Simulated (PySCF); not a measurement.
# Rn²⁺: excitation energy in ANO-RCC-VTZP

Each state of radon is computed at each level; their differences give the excitation energy. How far do the methods differ?

Program: PySCF 2.14.0. Level of theory: unrestricted determinants in a Gaussian basis, no spin-orbit coupling in the energies. These are calculated values, not measurements, unless marked.

## Step 1: What is computed

- Element: radon (Z = 86)
- Basis: ANO-RCC-VTZP (8s7p5d3f2g, 93 functions)
- Hamiltonian: scalar relativity by spin-free X2C-1e
- State 1: Rn²⁺: [Xe] 4f14 5d10 6s1 6p4 6d1, one real determinant (an excited configuration)
- Needed too, but not shown: Rn²⁺ [Xe] 4f14 5d10 6s2 6p4 (3P)
- Methods: UHF, LDA, PBE, PBE0, r2SCAN, TPSS, TPSSh, PBEsol, MP2
- Core shells frozen in the correlated runs: valence: [Xe] 4f14 5d10; valence and next inner shell: [Kr] 4d10 4f14 (for Rn²⁺)

The outer shells:

Rn2+ [Xe] 4f14 5d10 6s1 6p4 6d1
```
[Xe] core
4f [↑↓][↑↓][↑↓][↑↓][↑↓][↑↓][↑↓]
5d [↑↓][↑↓][↑↓][↑↓][↑↓]
6s [↑ ]
6p [↑↓][↑ ][↑ ]
6d [↑ ][  ][  ][  ][  ]
```

One driver process ran all states and methods and kept the integrals in memory. Each run is shown as a PySCF script that sums up its settings (the driver passes frozen orbitals as a list and adds second-order terms of double hybrids); the logs are those of the runs themselves. The driver starts from symmetry-adapted Hartree-Fock orbitals, holds the occupation by maximum overlap and uses a logarithmic radial grid for functionals, so a plain start would take other cycles.

The integrals over 93 functions and the set-up took 50 s of CPU time.

## Step 2: Rn²⁺ [Xe] 4f14 5d10 6s1 6p4 6d1: the ladder of methods

#### UHF

The input, input.py:

```python
from pyscf import gto, scf, dft, mp, cc
import basis_set_exchange as bse
mol = gto.M(atom="Rn 0 0 0", charge=2, spin=4, symmetry="D2h",
            basis=gto.basis.parse(bse.get_basis("ANO-RCC-VTZP", elements=["Rn"], fmt="nwchem")),
            nucmod="G")
mf = scf.UHF(mol).sfx2c1e()
mf.irrep_nelec = {'Ag': (12, 11), 'B1g': (3, 3), 'B2g': (4, 3), 'B3g': (3, 3), 'Au': (1, 1), 'B1u': (7, 6), 'B2u': (7, 7), 'B3u': (7, 6)}
mf.kernel()
```

Output:

```text
damping factor = 0
level_shift factor = 0
DIIS = <class 'pyscf.scf.diis.CDIIS'>
diis_start_cycle = 1
diis_space = 10
diis_damp = 0
SCF conv_tol = 1e-09
SCF conv_tol_grad = None
number electrons alpha = 44  beta = 40
cycle= 1 E= -23552.8325853371  delta_E= -0.00608  |g|= 0.0286  |ddm|= 0.0765
cycle= 2 E= -23552.8332892283  delta_E= -0.000704  |g|= 0.0111  |ddm|= 0.0268
cycle= 3 E= -23552.8334262991  delta_E= -0.000137  |g|= 0.00198  |ddm|= 0.0162
cycle= 4 E= -23552.8334296303  delta_E= -3.33e-06  |g|= 0.000655  |ddm|= 0.0025
cycle= 5 E= -23552.8334297826  delta_E= -1.52e-07  |g|= 0.000163  |ddm|= 0.00042
cycle= 6 E= -23552.8334298004  delta_E= -1.78e-08  |g|= 3.43e-05  |ddm|= 0.000163
cycle= 7 E= -23552.8334298015  delta_E= -1.12e-09  |g|= 3.14e-06  |ddm|= 4.8e-05
cycle= 8 E= -23552.8334298015  delta_E= 7.28e-12  |g|= 3.44e-07  |ddm|= 3.92e-06
converged SCF energy = -23552.8334298015  <S^2> = 6.0096086  2S+1 = 5.003842
```

CPU time 1.7 s on a shared host, the integrals not counted.

Orbital energies by shell (radii are means over both spins):

```csv
shell,electrons,mean orbital energy (eV),spread (eV),rms radius (bohr)
1s α,1,-98968.1,0,0.0169
1s β,1,-98967.8,0,0.0169
2s α,1,-18206.5,0,0.0683
2s β,1,-18206.3,0,0.0683
2p α,3,-15538.2,0.063,0.0635
2p β,3,-15538.1,0.078,0.0635
3s α,1,-4560.8,0,0.174
3s β,1,-4560.5,0,0.174
3p α,3,-3791.8,0.067,0.178
3p β,3,-3791.6,0.081,0.178
3d α,5,-3008.3,0.135,0.163
3d β,5,-3008.2,0.025,0.163
4s α,1,-1147.3,0,0.379
4s β,1,-1146.8,0,0.379
4p α,3,-890.20,0.146,0.404
4p β,3,-889.81,0.121,0.404
4d α,5,-591.91,0.272,0.427
4d β,5,-591.68,0.067,0.427
4f α,7,-269.93,0.151,0.442
4f β,7,-269.75,0.057,0.442
5s α,1,-252.43,0,0.821
5s β,1,-250.97,0,0.821
5p α,3,-174.29,0.523,0.922
5p β,3,-173.22,0.343,0.922
5d α,5,-80.291,1.019,1.14
5d β,5,-79.072,0.281,1.14
6s α,1,-52.365,0,1.94
6p α,3,-33.234,2.071,2.35
6p β,1,-27.623,0,2.35
6d α,1,-14.830,0,2.81
```

⟨S²⟩ = 6.010, ⟨L²⟩ = 8.08.

Spin-orbit constants on these orbitals (cm⁻¹; bare nucleus, screened nucleus, mean field): 6p 20730, 20250, n/a; 6d 1778, 1571, n/a. 

⟨L²⟩ = 8.08 against 12 for a pure F term, so this real determinant mixes terms. Spin-orbit coupling is strong in this species (close to jj coupling), so the high-spin LS determinant is a model state, not a physical level.

#### LDA

input.py, as changed from the run before:

```diff
@@ -5,3 +5,3 @@
             nucmod="G")
-mf = scf.UHF(mol).sfx2c1e()
+mf = dft.UKS(mol, xc="LDA,VWN").sfx2c1e()
 mf.irrep_nelec = {'Ag': (12, 11), 'B1g': (3, 3), 'B2g': (4, 3), 'B3g': (3, 3), 'Au': (1, 1), 'B1u': (7, 6), 'B2u': (7, 7), 'B3u': (7, 6)}
```

Output:

```text
damping factor = 0
level_shift factor = 0
DIIS = <class 'pyscf.scf.diis.CDIIS'>
diis_start_cycle = 1
diis_space = 10
diis_damp = 0
SCF conv_tol = 1e-09
SCF conv_tol_grad = None
number electrons alpha = 44  beta = 40
XC functionals = LDA,VWN
    P. A. M. Dirac.,  Math. Proc. Cambridge Philos. Soc. 26, 376 (1930)
    F. Bloch.,  Z. Phys. 57, 545 (1929)
    S. H. Vosko, L. Wilk, and M. Nusair.,  Can. J. Phys. 58, 1200 (1980)
cycle= 1 E= -23545.5277924262  delta_E= -0.0256  |g|= 0.129  |ddm|= 0.136
cycle= 2 E= -23545.5284993051  delta_E= -0.000707  |g|= 0.0679  |ddm|= 0.0236
cycle= 3 E= -23545.5288074513  delta_E= -0.000308  |g|= 0.0105  |ddm|= 0.01
cycle= 4 E= -23545.5288234747  delta_E= -1.6e-05  |g|= 0.000187  |ddm|= 0.00305
cycle= 5 E= -23545.5288234857  delta_E= -1.1e-08  |g|= 1.93e-05  |ddm|= 0.000121
cycle= 6 E= -23545.5288234858  delta_E= -1.02e-10  |g|= 3.38e-06  |ddm|= 1.22e-05
converged SCF energy = -23545.5288234858  <S^2> = 6.0021266  2S+1 = 5.0008506
```

It used 1.8 s of CPU time after the integrals (shared host).

#### PBE

input.py, as changed from the run before:

```diff
@@ -5,3 +5,3 @@
             nucmod="G")
-mf = dft.UKS(mol, xc="LDA,VWN").sfx2c1e()
+mf = dft.UKS(mol, xc="PBE").sfx2c1e()
 mf.irrep_nelec = {'Ag': (12, 11), 'B1g': (3, 3), 'B2g': (4, 3), 'B3g': (3, 3), 'Au': (1, 1), 'B1u': (7, 6), 'B2u': (7, 7), 'B3u': (7, 6)}
```

Output:

```text
damping factor = 0
level_shift factor = 0
DIIS = <class 'pyscf.scf.diis.CDIIS'>
diis_start_cycle = 1
diis_space = 10
diis_damp = 0
SCF conv_tol = 1e-09
SCF conv_tol_grad = None
number electrons alpha = 44  beta = 40
XC functionals = PBE
    J. P. Perdew, K. Burke, and M. Ernzerhof.,  Phys. Rev. Lett. 77, 3865 (1996)
    J. P. Perdew, K. Burke, and M. Ernzerhof.,  Phys. Rev. Lett. 78, 1396 (1997)
    J. P. Perdew, K. Burke, and M. Ernzerhof.,  Phys. Rev. Lett. 77, 3865 (1996)
    J. P. Perdew, K. Burke, and M. Ernzerhof.,  Phys. Rev. Lett. 78, 1396 (1997)
cycle= 1 E= -23559.534676412  delta_E= -0.0204  |g|= 0.11  |ddm|= 0.128
cycle= 2 E= -23559.5352252602  delta_E= -0.000549  |g|= 0.0563  |ddm|= 0.0211
cycle= 3 E= -23559.5354360179  delta_E= -0.000211  |g|= 0.00886  |ddm|= 0.00833
cycle= 4 E= -23559.5354473343  delta_E= -1.13e-05  |g|= 0.000251  |ddm|= 0.00258
cycle= 5 E= -23559.5354473628  delta_E= -2.85e-08  |g|= 2.45e-05  |ddm|= 0.000227
cycle= 6 E= -23559.535447363  delta_E= -2.11e-10  |g|= 3.48e-06  |ddm|= 1.94e-05
converged SCF energy = -23559.535447363  <S^2> = 6.0033381  2S+1 = 5.0013351
```

CPU time 3.9 s on a shared host, the integrals not counted.

#### PBE0

input.py, as changed from the run before:

```diff
@@ -5,3 +5,3 @@
             nucmod="G")
-mf = dft.UKS(mol, xc="PBE").sfx2c1e()
+mf = dft.UKS(mol, xc="PBE0").sfx2c1e()
 mf.irrep_nelec = {'Ag': (12, 11), 'B1g': (3, 3), 'B2g': (4, 3), 'B3g': (3, 3), 'Au': (1, 1), 'B1u': (7, 6), 'B2u': (7, 7), 'B3u': (7, 6)}
```

Output:

```text
damping factor = 0
level_shift factor = 0
DIIS = <class 'pyscf.scf.diis.CDIIS'>
diis_start_cycle = 1
diis_space = 10
diis_damp = 0
SCF conv_tol = 1e-09
SCF conv_tol_grad = None
number electrons alpha = 44  beta = 40
XC functionals = PBE0
    C. Adamo and V. Barone.,  J. Chem. Phys. 110, 6158 (1999)
    M. Ernzerhof and G. E. Scuseria.,  J. Chem. Phys. 110, 5029 (1999)
cycle= 1 E= -23559.1513692349  delta_E= -0.0134  |g|= 0.0676  |ddm|= 0.105
cycle= 2 E= -23559.1517018582  delta_E= -0.000333  |g|= 0.0281  |ddm|= 0.0171
cycle= 3 E= -23559.151755997  delta_E= -5.41e-05  |g|= 0.005  |ddm|= 0.00454
cycle= 4 E= -23559.1517599225  delta_E= -3.93e-06  |g|= 0.000615  |ddm|= 0.00166
cycle= 5 E= -23559.151760124  delta_E= -2.01e-07  |g|= 2.82e-05  |ddm|= 0.000643
cycle= 6 E= -23559.1517601246  delta_E= -6.8e-10  |g|= 2.76e-06  |ddm|= 4.05e-05
converged SCF energy = -23559.1517601246  <S^2> = 6.0039321  2S+1 = 5.0015726
```

It used 4.8 s of CPU time after the integrals (shared host).

#### r2SCAN

input.py, as changed from the run before:

```diff
@@ -5,3 +5,3 @@
             nucmod="G")
-mf = dft.UKS(mol, xc="PBE0").sfx2c1e()
+mf = dft.UKS(mol, xc="R2SCAN").sfx2c1e()
 mf.irrep_nelec = {'Ag': (12, 11), 'B1g': (3, 3), 'B2g': (4, 3), 'B3g': (3, 3), 'Au': (1, 1), 'B1u': (7, 6), 'B2u': (7, 7), 'B3u': (7, 6)}
```

Output:

```text
damping factor = 0
level_shift factor = 0
DIIS = <class 'pyscf.scf.diis.CDIIS'>
diis_start_cycle = 1
diis_space = 10
diis_damp = 0
SCF conv_tol = 1e-09
SCF conv_tol_grad = None
number electrons alpha = 44  beta = 40
XC functionals = R2SCAN
    J. W. Furness, A. D. Kaplan, J. Ning, J. P. Perdew, and J. Sun.,  J. Phys. Chem. Lett. 11, 8208-8215 (2020)
    J. W. Furness, A. D. Kaplan, J. Ning, J. P. Perdew, and J. Sun.,  J. Phys. Chem. Lett. 11, 9248-9248 (2020)
    J. W. Furness, A. D. Kaplan, J. Ning, J. P. Perdew, and J. Sun.,  J. Phys. Chem. Lett. 11, 8208-8215 (2020)
    J. W. Furness, A. D. Kaplan, J. Ning, J. P. Perdew, and J. Sun.,  J. Phys. Chem. Lett. 11, 9248-9248 (2020)
cycle= 1 E= -23559.3238704856  delta_E= -0.0155  |g|= 0.105  |ddm|= 0.112
cycle= 2 E= -23559.3244091051  delta_E= -0.000539  |g|= 0.056  |ddm|= 0.0222
cycle= 3 E= -23559.3246338752  delta_E= -0.000225  |g|= 0.00794  |ddm|= 0.00893
cycle= 4 E= -23559.3246435725  delta_E= -9.7e-06  |g|= 0.000629  |ddm|= 0.00249
cycle= 5 E= -23559.3246438354  delta_E= -2.63e-07  |g|= 3.04e-05  |ddm|= 0.000789
cycle= 6 E= -23559.3246438358  delta_E= -3.71e-10  |g|= 4.44e-06  |ddm|= 2.59e-05
converged SCF energy = -23559.3246438358  <S^2> = 6.0071694  2S+1 = 5.0028669
```

It used 7 s of CPU time after the integrals (shared host).

#### TPSS

input.py, as changed from the run before:

```diff
@@ -5,3 +5,3 @@
             nucmod="G")
-mf = dft.UKS(mol, xc="R2SCAN").sfx2c1e()
+mf = dft.UKS(mol, xc="TPSS").sfx2c1e()
 mf.irrep_nelec = {'Ag': (12, 11), 'B1g': (3, 3), 'B2g': (4, 3), 'B3g': (3, 3), 'Au': (1, 1), 'B1u': (7, 6), 'B2u': (7, 7), 'B3u': (7, 6)}
```

Output:

```text
damping factor = 0
level_shift factor = 0
DIIS = <class 'pyscf.scf.diis.CDIIS'>
diis_start_cycle = 1
diis_space = 10
diis_damp = 0
SCF conv_tol = 1e-09
SCF conv_tol_grad = None
number electrons alpha = 44  beta = 40
XC functionals = TPSS
    J. Tao, J. P. Perdew, V. N. Staroverov, and G. E. Scuseria.,  Phys. Rev. Lett. 91, 146401 (2003)
    J. P. Perdew, J. Tao, V. N. Staroverov, and G. E. Scuseria.,  J. Chem. Phys. 120, 6898 (2004)
    J. Tao, J. P. Perdew, V. N. Staroverov, and G. E. Scuseria.,  Phys. Rev. Lett. 91, 146401 (2003)
    J. P. Perdew, J. Tao, V. N. Staroverov, and G. E. Scuseria.,  J. Chem. Phys. 120, 6898 (2004)
cycle= 1 E= -23558.4809971325  delta_E= -0.0175  |g|= 0.125  |ddm|= 0.12
cycle= 2 E= -23558.4815841941  delta_E= -0.000587  |g|= 0.0706  |ddm|= 0.0223
cycle= 3 E= -23558.4819436837  delta_E= -0.000359  |g|= 0.00934  |ddm|= 0.0112
cycle= 4 E= -23558.4819565036  delta_E= -1.28e-05  |g|= 0.000243  |ddm|= 0.00271
cycle= 5 E= -23558.4819565358  delta_E= -3.23e-08  |g|= 2.25e-05  |ddm|= 0.000252
cycle= 6 E= -23558.4819565361  delta_E= -2.22e-10  |g|= 2.91e-06  |ddm|= 1.86e-05
converged SCF energy = -23558.4819565361  <S^2> = 6.0039528  2S+1 = 5.0015809
```

It used 7.3 s of CPU time after the integrals (shared host).

#### TPSSh

input.py, as changed from the run before:

```diff
@@ -5,3 +5,3 @@
             nucmod="G")
-mf = dft.UKS(mol, xc="TPSS").sfx2c1e()
+mf = dft.UKS(mol, xc="TPSSH").sfx2c1e()
 mf.irrep_nelec = {'Ag': (12, 11), 'B1g': (3, 3), 'B2g': (4, 3), 'B3g': (3, 3), 'Au': (1, 1), 'B1u': (7, 6), 'B2u': (7, 7), 'B3u': (7, 6)}
```

Output:

```text
damping factor = 0
level_shift factor = 0
DIIS = <class 'pyscf.scf.diis.CDIIS'>
diis_start_cycle = 1
diis_space = 10
diis_damp = 0
SCF conv_tol = 1e-09
SCF conv_tol_grad = None
number electrons alpha = 44  beta = 40
XC functionals = TPSSH
    V. N. Staroverov, G. E. Scuseria, J. Tao, and J. P. Perdew.,  J. Chem. Phys. 119, 12129 (2003)
cycle= 1 E= -23558.4325672882  delta_E= -0.015  |g|= 0.104  |ddm|= 0.111
cycle= 2 E= -23558.4330444  delta_E= -0.000477  |g|= 0.0555  |ddm|= 0.0198
cycle= 3 E= -23558.4332662906  delta_E= -0.000222  |g|= 0.00747  |ddm|= 0.00878
cycle= 4 E= -23558.433274373  delta_E= -8.08e-06  |g|= 0.000339  |ddm|= 0.00214
cycle= 5 E= -23558.4332744494  delta_E= -7.64e-08  |g|= 1.88e-05  |ddm|= 0.000406
cycle= 6 E= -23558.4332744497  delta_E= -2.36e-10  |g|= 2.82e-06  |ddm|= 2.08e-05
converged SCF energy = -23558.4332744497  <S^2> = 6.0040694  2S+1 = 5.0016275
```

It used 7.9 s of CPU time after the integrals (shared host).

#### PBEsol

input.py, as changed from the run before:

```diff
@@ -5,3 +5,3 @@
             nucmod="G")
-mf = dft.UKS(mol, xc="TPSSH").sfx2c1e()
+mf = dft.UKS(mol, xc="PBEsol").sfx2c1e()
 mf.irrep_nelec = {'Ag': (12, 11), 'B1g': (3, 3), 'B2g': (4, 3), 'B3g': (3, 3), 'Au': (1, 1), 'B1u': (7, 6), 'B2u': (7, 7), 'B3u': (7, 6)}
```

Output:

```text
damping factor = 0
level_shift factor = 0
DIIS = <class 'pyscf.scf.diis.CDIIS'>
diis_start_cycle = 1
diis_space = 10
diis_damp = 0
SCF conv_tol = 1e-09
SCF conv_tol_grad = None
number electrons alpha = 44  beta = 40
XC functionals = PBEsol
    J. P. Perdew, A. Ruzsinszky, G. I. Csonka, O. A. Vydrov, G. E. Scuseria, L. A. Constantin, X. Zhou, and K. Burke.,  Phys. Rev. Lett. 100, 136406 (2008)
    J. P. Perdew, A. Ruzsinszky, G. I. Csonka, O. A. Vydrov, G. E. Scuseria, L. A. Constantin, X. Zhou, and K. Burke.,  Phys. Rev. Lett. 100, 136406 (2008)
cycle= 1 E= -23552.8137061489  delta_E= -0.0224  |g|= 0.122  |ddm|= 0.133
cycle= 2 E= -23552.8143437331  delta_E= -0.000638  |g|= 0.0637  |ddm|= 0.0224
cycle= 3 E= -23552.8146165712  delta_E= -0.000273  |g|= 0.00979  |ddm|= 0.00949
cycle= 4 E= -23552.8146304419  delta_E= -1.39e-05  |g|= 0.000227  |ddm|= 0.00283
cycle= 5 E= -23552.8146304646  delta_E= -2.27e-08  |g|= 2.36e-05  |ddm|= 0.0002
cycle= 6 E= -23552.8146304648  delta_E= -2.22e-10  |g|= 3.86e-06  |ddm|= 1.77e-05
converged SCF energy = -23552.8146304648  <S^2> = 6.0033479  2S+1 = 5.001339
```

It used 3.9 s of CPU time after the integrals (shared host).

#### MP2 (valence)

input.py, as changed from the run before:

```diff
@@ -5,4 +5,5 @@
             nucmod="G")
-mf = dft.UKS(mol, xc="PBEsol").sfx2c1e()
+mf = scf.UHF(mol).sfx2c1e()
 mf.irrep_nelec = {'Ag': (12, 11), 'B1g': (3, 3), 'B2g': (4, 3), 'B3g': (3, 3), 'Au': (1, 1), 'B1u': (7, 6), 'B2u': (7, 7), 'B3u': (7, 6)}
 mf.kernel()
+mp.UMP2(mf, frozen=39).kernel()
```

This step left no log, only its results.

It used 0.42 s of CPU time after the integrals (shared host).

With 6 electrons correlated, the MP2 correlation energy is -0.07580 hartree (-0.02014 same spin, -0.05566 opposite spin); the SCS form gives -0.07350. Largest pairs of shells: 6p-6p -0.0503, 6p-6d -0.0165, 6s-6p -0.0080, 6s-6d -0.0010, 6s-6s 0.0000.

## Step 3: Rn²⁺ [Xe] 4f14 5d10 6s1 6p4 6d1, continued

#### MP2 (valence and next inner shell)

input.py: that of step 2 with these lines changed.

```diff
@@ -8,2 +8,2 @@
 mf.kernel()
-mp.UMP2(mf, frozen=39).kernel()
+mp.UMP2(mf, frozen=30).kernel()
```

No log was kept for this step.

It used 0.71 s of CPU time after the integrals (shared host).

With 24 electrons correlated, the MP2 correlation energy is -0.68736 hartree (-0.24672 same spin, -0.44064 opposite spin); the SCS form gives -0.61100. Largest pairs of shells: 5d-5d -0.2862, 5d-6p -0.1151, 5p-5d -0.0997, 6p-6p -0.0503, 5p-5p -0.0241.

Radial density 4πr²ρ of Rn²⁺ at UHF, without picture-change correction:

```csv
r (bohr),density,spin density
0.000294,5.78,0.001
0.000494,11.5,0.002
0.000831,21.7,0.003
0.00140,39.2,0.006
0.00235,65.9,0.010
0.00395,99.2,0.014
0.00665,125,0.015
0.0112,123,0.014
0.0188,106,0.023
0.0316,139,0.054
0.0532,160,0.019
0.0895,131,0.040
0.151,147,0.055
0.253,93.6,0.167
0.426,82.5,0.006
0.716,31.7,0.493
1.21,13.9,0.531
2.03,4.31,2.400
3.41,0.786,0.507
5.74,0.0114,0.005
9.65,3.04e-05,0.000
```

## Step 4: The energy differences

Excitation energy: Rn²⁺ [Xe] 4f14 5d10 6s2 6p4 (3P) → Rn²⁺ [Xe] 4f14 5d10 6s1 6p4 6d1 (high-spin determinant).

```csv
method,value (eV)
UHF,28.923
LDA,30.240
PBE,29.633
PBE0,29.657
r2SCAN,29.752
TPSS,29.544
TPSSh,29.572
PBEsol,29.742
MP2 (valence),29.095
SCS-MP2 (valence),29.182
MP2 (valence and next inner shell),29.847
SCS-MP2 (valence and next inner shell),29.733
```

Spin-orbit coupling is strong in these open shells (close to jj coupling). The scalar numbers leave it out, so it can dominate the gap to the real levels. The determinant of Rn2+ mixes LS terms, which raises its energy at the Hartree-Fock and MP2 levels.

The differences also use runs on Rn²⁺ [Xe] 4f14 5d10 6s2 6p4 (3P), which are not shown here.

## Step 5: Results

| quantity | value |
| --- | --- |
| excitation energy, Rn²⁺ → [Xe] 4f14 5d10 6s1 6p4 6d1 | UHF 28.923, MP2 (valence and next inner shell) 29.847 eV |

What this shows: The methods span 1.317 eV, from UHF (28.923) to LDA (30.240). No reference value is at hand in this session. The basis is finite, and no extrapolation was made.
